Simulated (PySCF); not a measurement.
# C7H11Cl: runs on many settings, part 2 of 3

PySCF 2.14.0. Atoms count from 0.

**4. J couplings: OPBE/cc-pVDZ**

Job settings and geometry (Å):

```
{"job": {"kind": "j", "xc": "OPBE", "basis": "cc-pVDZ"}, "charge": 0, "multiplicity": 1}
Cl    -2.884230     1.256982     1.625379
C     -1.330821     0.629683     1.089196
C     -0.814698     1.032267    -0.255560
C      0.654903     1.327491    -0.460155
C      1.547430     0.179439     0.006211
C      1.047001    -1.140645    -0.570296
C     -0.297264    -1.521772     0.049218
C     -1.292533    -0.378132    -0.020845
H     -0.648459     0.531987     1.921355
H     -1.470421     1.669679    -0.836899
H      0.822914     1.492904    -1.527452
H      0.921948     2.249584     0.062648
H      1.552363     0.121389     1.096185
H      2.572213     0.366532    -0.319703
H      0.936246    -1.039528    -1.652031
H      1.770445    -1.935067    -0.378823
H     -0.140834    -1.810621     1.092062
H     -0.705597    -2.388380    -0.472851
H     -2.250409    -0.634545    -0.455100
```

Level: OPBE/cc-pVDZ indirect spin-spin coupling, non-relativistic, gas phase.

Log:

```text
coarse grid: 16048 points
cycle   1  E = -733.3749480849  dE =  8.443e-01  |g| = 5.031e-01  |ddm| = 8.182e+00
cycle   2  E = -733.2869762296  dE =  8.797e-02  |g| = 7.820e-01  |ddm| = 2.542e+00
cycle   3  E = -733.4491747983  dE = -1.622e-01  |g| = 9.975e-02  |ddm| = 1.408e+00
cycle   4  E = -733.4517322007  dE = -2.557e-03  |g| = 2.088e-02  |ddm| = 2.259e-01
cycle   5  E = -733.4518302750  dE = -9.807e-05  |g| = 1.031e-02  |ddm| = 5.559e-02
cycle   6  E = -733.4518565552  dE = -2.628e-05  |g| = 2.425e-03  |ddm| = 1.905e-02
cycle   7  E = -733.4518580406  dE = -1.485e-06  |g| = 6.491e-04  |ddm| = 5.171e-03
final grid: 149296 points
cycle   8  E = -733.4501282665  dE = -1.434e-04  |g| = 1.759e-02  |ddm| = 1.645e-01
cycle   9  E = -733.4500474870  dE =  8.078e-05  |g| = 2.490e-02  |ddm| = 8.392e-02
cycle  10  E = -733.4502099082  dE = -1.624e-04  |g| = 3.911e-03  |ddm| = 4.669e-02
cycle  11  E = -733.4502140343  dE = -4.126e-06  |g| = 5.611e-04  |ddm| = 8.580e-03
cycle  12  E = -733.4502141129  dE = -7.858e-08  |g| = 2.122e-04  |ddm| = 1.248e-03
cycle  13  E = -733.4502141236  dE = -1.073e-08  |g| = 6.010e-05  |ddm| = 4.184e-04
cycle  14  E = -733.4502141245  dE = -8.999e-10  |g| = 1.878e-05  |ddm| = 1.216e-04
converged SCF energy = -733.4502141245

Indirect spin-spin couplings (Hz)
  i      j    bonds     total        FC       PSO       DSO        SD
  1 C    2 C    1     21.042    21.892    -1.160     0.309         -
  1 C    3 C    2     -0.827    -0.820    -0.044     0.038         -
  1 C    4 C    3     -0.039    -0.089     0.006     0.044         -
  1 C    5 C    3      0.669     0.616     0.058    -0.005         -
  1 C    6 C    2     -1.153    -1.098    -0.097     0.042         -
  1 C    7 C    1     20.698    21.433    -1.042     0.307         -
  1 C    8 H    1    170.671   169.966    -0.657     1.362         -
  1 C    9 H    2     -3.375    -3.387     0.044    -0.032         -
  1 C   10 H    3      7.493     7.558     0.280    -0.345         -
  1 C   11 H    3      2.685     2.608    -0.015     0.092         -
  1 C   12 H    4      0.406     0.135    -0.096     0.367         -
  1 C   15 H    4      0.374     0.366     0.245    -0.237         -
  1 C   16 H    3      7.378     7.190    -0.099     0.287         -
  1 C   17 H    3      3.808     3.860     0.239    -0.292         -
  1 C   18 H    2     -3.472    -3.505     0.067    -0.034         -
  2 C    3 C    1     55.205    55.518    -0.600     0.287         -
  2 C    4 C    2     -1.780    -1.816    -0.018     0.055         -
  2 C    5 C    3      3.970     4.014    -0.092     0.047         -
  2 C    6 C    2     -0.546    -0.589     0.018     0.025         -
  2 C    7 C    1     23.425    23.718    -0.589     0.295         -
  2 C    8 H    2      0.194     0.165     0.118    -0.089         -
  2 C    9 H    1    152.692   151.249     0.183     1.260         -
  2 C   10 H    2     -1.974    -2.031    -0.040     0.096         -
  2 C   11 H    2     -2.605    -2.666    -0.003     0.064         -
  2 C   12 H    3      0.759     0.666     0.026     0.067         -
  2 C   13 H    3      5.823     5.914     0.250    -0.341         -
  2 C   14 H    4     -0.289    -0.366    -0.067     0.143         -
  2 C   16 H    3      2.355     2.395     0.164    -0.204         -
  2 C   17 H    3      0.623     0.718     0.204    -0.300         -
  2 C   18 H    2     -1.253    -1.353     0.171    -0.070         -
  3 C    4 C    1     43.106    43.248    -0.386     0.243         -
  3 C    5 C    2     -1.996    -1.946    -0.093     0.043         -
  3 C    6 C    3      2.162     2.202    -0.052     0.011         -
  3 C    7 C    2     -0.770    -0.774    -0.020     0.024         -
  3 C    8 H    3      2.671     2.557    -0.042     0.157         -
  3 C    9 H    2     -0.606    -0.596     0.052    -0.062         -
  3 C   10 H    1    134.317   132.798     0.525     0.994         -
  3 C   11 H    1    133.390   131.892     0.521     0.977         -
  3 C   12 H    2     -1.539    -1.585     0.066    -0.020         -
  3 C   13 H    2     -2.193    -2.205     0.073    -0.062         -
  3 C   14 H    3      2.873     2.746    -0.053     0.179         -
  3 C   15 H    3      5.139     5.273     0.253    -0.386         -
  3 C   16 H    4     -0.187    -0.154     0.142    -0.175         -
  3 C   17 H    4     -0.319    -0.213     0.197    -0.303         -
  3 C   18 H    3      1.618     1.723     0.241    -0.346         -
  4 C    5 C    1     42.285    42.505    -0.458     0.239         -
  4 C    6 C    2     -2.067    -2.005    -0.105     0.043         -
  4 C    7 C    3      2.645     2.636    -0.032     0.042         -
  4 C    8 H    4      0.172     0.035    -0.174     0.311         -
  4 C    9 H    3      4.418     4.535     0.251    -0.368         -
  4 C   10 H    2     -2.292    -2.321     0.064    -0.035         -
  4 C   11 H    2     -1.904    -1.937     0.093    -0.061         -
  4 C   12 H    1    128.722   127.163     0.522     1.037         -
  4 C   13 H    1    131.261   129.736     0.581     0.943         -
  4 C   14 H    2     -1.813    -1.858     0.078    -0.034         -
  4 C   15 H    2     -1.781    -1.774     0.078    -0.086         -
  4 C   16 H    3      2.418     2.343     0.009     0.066         -
  4 C   17 H    3      6.586     6.727     0.249    -0.391         -
  4 C   18 H    4     -0.501    -0.403     0.242    -0.339         -
  5 C    6 C    1     42.903    43.022    -0.359     0.240         -
  5 C    7 C    2     -1.695    -1.688    -0.065     0.058         -
  5 C   10 H    3      1.278     1.203     0.018     0.058         -
  5 C   11 H    3      4.691     4.828     0.253    -0.390         -
  5 C   12 H    2     -1.681    -1.726     0.072    -0.026         -
  5 C   13 H    2     -2.285    -2.270     0.072    -0.087         -
  5 C   14 H    1    130.448   128.947     0.496     1.004         -
  5 C   15 H    1    130.578   129.058     0.583     0.936         -
  5 C   16 H    2     -2.192    -2.238     0.073    -0.027         -
  5 C   17 H    2     -2.564    -2.582     0.086    -0.068         -
  5 C   18 H    3      1.557     1.631     0.189    -0.262         -
  6 C    7 C    1     54.943    55.016    -0.358     0.286         -
  6 C    8 H    3      3.069     2.983    -0.097     0.184         -
  6 C    9 H    3      1.416     1.507     0.261    -0.352         -
  6 C   11 H    4     -0.736    -0.633     0.207    -0.310         -
  6 C   12 H    3      2.571     2.473    -0.081     0.179         -
  6 C   13 H    3      5.238     5.379     0.245    -0.386         -
  6 C   14 H    2     -2.020    -2.058     0.068    -0.030         -
  6 C   15 H    2     -1.909    -1.927     0.084    -0.066         -
  6 C   16 H    1    135.140   133.641     0.479     1.020         -
  6 C   17 H    1    132.634   131.131     0.548     0.955         -
  6 C   18 H    2     -0.483    -0.482     0.077    -0.078         -
  7 C    8 H    2      0.021    -0.021     0.128    -0.086         -
  7 C    9 H    2     -1.289    -1.395     0.180    -0.074         -
  7 C   10 H    3     -0.046    -0.014     0.105    -0.136         -
  7 C   11 H    3      3.962     4.090     0.214    -0.342         -
  7 C   13 H    4     -0.377    -0.284     0.240    -0.332         -
  7 C   14 H    3      0.801     0.709    -0.033     0.125         -
  7 C   15 H    3      6.408     6.511     0.236    -0.339         -
  7 C   16 H    2     -2.592    -2.710     0.040     0.078         -
  7 C   17 H    2     -2.341    -2.387    -0.012     0.058         -
  7 C   18 H    1    153.494   152.062     0.182     1.250         -
  8 H    9 H    3      1.012     1.752     1.643    -2.383         -
  8 H   10 H    4     -1.050    -0.649     1.110    -1.511         -
  8 H   11 H    4      0.343     0.028    -0.349     0.665         -
  8 H   12 H    5      0.429    -0.607    -2.017     3.052         -
  8 H   13 H    5     -0.354    -0.234     0.566    -0.687         -
  8 H   14 H    5     -0.270    -0.014     0.862    -1.118         -
  8 H   17 H    4     -0.512    -0.180     0.929    -1.262         -
  8 H   18 H    3      0.673     1.405     1.643    -2.376         -
  9 H   10 H    3      3.892     3.638    -0.130     0.385         -
  9 H   11 H    3      0.524     0.610     0.478    -0.564         -
  9 H   12 H    4     -0.944    -0.478     1.160    -1.625         -
  9 H   14 H    5      0.232     0.322     0.268    -0.359         -
  9 H   16 H    4     -0.724    -0.210     1.309    -1.823         -
  9 H   17 H    4     -0.706    -0.353     0.922    -1.275         -
  9 H   18 H    3      7.449     7.085    -0.053     0.416         -
 10 H   11 H    2    -13.047   -12.735     1.608    -1.920         -
 10 H   12 H    3      8.017     8.862     1.713    -2.558         -
 10 H   13 H    3      3.097     2.978     0.018     0.101         -
 10 H   15 H    4     -0.811    -0.432     0.920    -1.298         -
 10 H   16 H    5     -0.451    -0.028     1.080    -1.502         -
 10 H   17 H    5     -0.165     0.114     0.701    -0.980         -
 10 H   18 H    4     -0.619    -0.359     0.687    -0.948         -
 11 H   12 H    3      2.447     2.309    -0.007     0.146         -
 11 H   13 H    3      1.073     1.157     0.352    -0.436         -
 11 H   14 H    4     -0.850    -0.422     1.079    -1.507         -
 11 H   18 H    4     -0.713    -0.215     1.263    -1.761         -
 12 H   13 H    2    -13.182   -12.860     1.576    -1.898         -
 12 H   14 H    3      8.101     8.962     1.751    -2.611         -
 12 H   15 H    3      0.727     0.793     0.329    -0.395         -
 12 H   17 H    4     -0.943    -0.500     1.063    -1.506         -
 12 H   18 H    5     -0.421    -0.004     1.064    -1.481         -
 13 H   14 H    3      0.766     0.852     0.350    -0.436         -
 13 H   15 H    3      3.062     3.030     0.092    -0.060         -
 13 H   16 H    4     -0.793    -0.430     0.915    -1.278         -
 13 H   17 H    4      0.303     0.769     1.216    -1.682         -
 13 H   18 H    5     -0.449     0.021     1.170    -1.640         -
 14 H   15 H    2    -12.875   -12.505     1.624    -1.995         -
 14 H   16 H    3      7.952     8.786     1.721    -2.555         -
 14 H   17 H    3      2.861     2.751     0.021     0.089         -
 14 H   18 H    4     -0.338    -0.259     0.276    -0.355         -
 15 H   16 H    3      2.850     2.709     0.018     0.123         -
 15 H   17 H    3      1.016     1.103     0.345    -0.432         -
 15 H   18 H    4     -0.633    -0.207     1.147    -1.573         -
 16 H   17 H    2    -13.909   -13.603     1.578    -1.883         -
 16 H   18 H    3      1.108     1.569     1.091    -1.551         -
 17 H   18 H    3      6.803     6.423    -0.324     0.704         -
```

Run time: 34 s. Hardware: 1 thread of AMD EPYC 7R13, shared host; peak memory 0.62 GiB.

This basis has no tight s functions, so the Fermi-contact terms are rough.

A choice of the couplings up to four bonds, sorted by the number of bonds, with means over like pairs; isotopes 13C, 1H:

```
   pair  bonds  J (Hz)  Fermi contact (Hz)  dihedral (°)
  C1–H8      1   170.7               170.0             –
  C2–H9      1   153.1               151.7             –
 C3–H11      1   134.3               132.8             –
 C3–H10      1   133.5               132.0             –
 C4–H13      1   130.9               129.3             –
 C4–H12      1   129.7               128.1             –
  C2–C3      1    55.1                55.3             –
  C3–C4      1    43.0                43.1             –
  C4–C5      1    42.3                42.5             –
H10–H11      2   -13.5               -13.2             –
H12–H13      2   -13.0               -12.7             –
  C1–H9      2    -3.4                -3.4             –
 C2–H11      2    -2.6                -2.7             –
 C4–H10      2    -2.4                -2.5             –
 C2–H10      2    -2.2                -2.2             –
 C3–H13      2    -2.1                -2.1             –
 C4–H14      2    -2.0                -2.1             –
 C4–H11      2    -2.0                -2.1             –
 H9–H18      3     7.4                 7.1             0
 C1–H10      3     5.7                 5.7             –
H12–H14      3     5.6                 6.0             –
 H9–H10      3     5.3                 5.0             –
 C1–H11      3     5.0                 4.9             –
H10–H12      3     4.5                 5.0             –
H11–H13      3     4.5                 5.0             –
 C3–H14      3     4.1                 4.1             –
 C4–H17      3     3.9                 4.0             –
```

Means hide unlike values in this fixed geometry: H12–H14 from 3.1 to 8.1 Hz; C1–H11 from 2.7 to 7.4 Hz; H10–H12 from 1.0 to 8.0 Hz. They hold only if the pairs exchange fast.

The spin-dipole term was not solved, so all couplings lack that part.

The response was solved for the nuclei of C, H alone, so couplings that need other nuclei can be missing.

Quadrupole couplings from the field gradients of the same density:

```
atom  isotope  eQq/h (MHz)     η
 Cl0     35Cl        -66.7  0.01
```

Shifts (PBE0/pcSseg-1, unscaled) and these couplings together give the proton spectrum at 400 MHz below. Couplings to quadrupolar nuclei are left out.

¹H NMR δ 2.36 (s, 1H), 1.95 (m, 2H), 1.74 (ddd, J = 13.5, 4.5, 2.6 Hz, 2H), 1.22 (m, 2H), 1.21 (d, J = 5.3 Hz, 2H), 0.98 (m, 2H). The letters are first-order; like nuclei with unlike couplings give more lines.

(Part 2 of 3 ends here.)
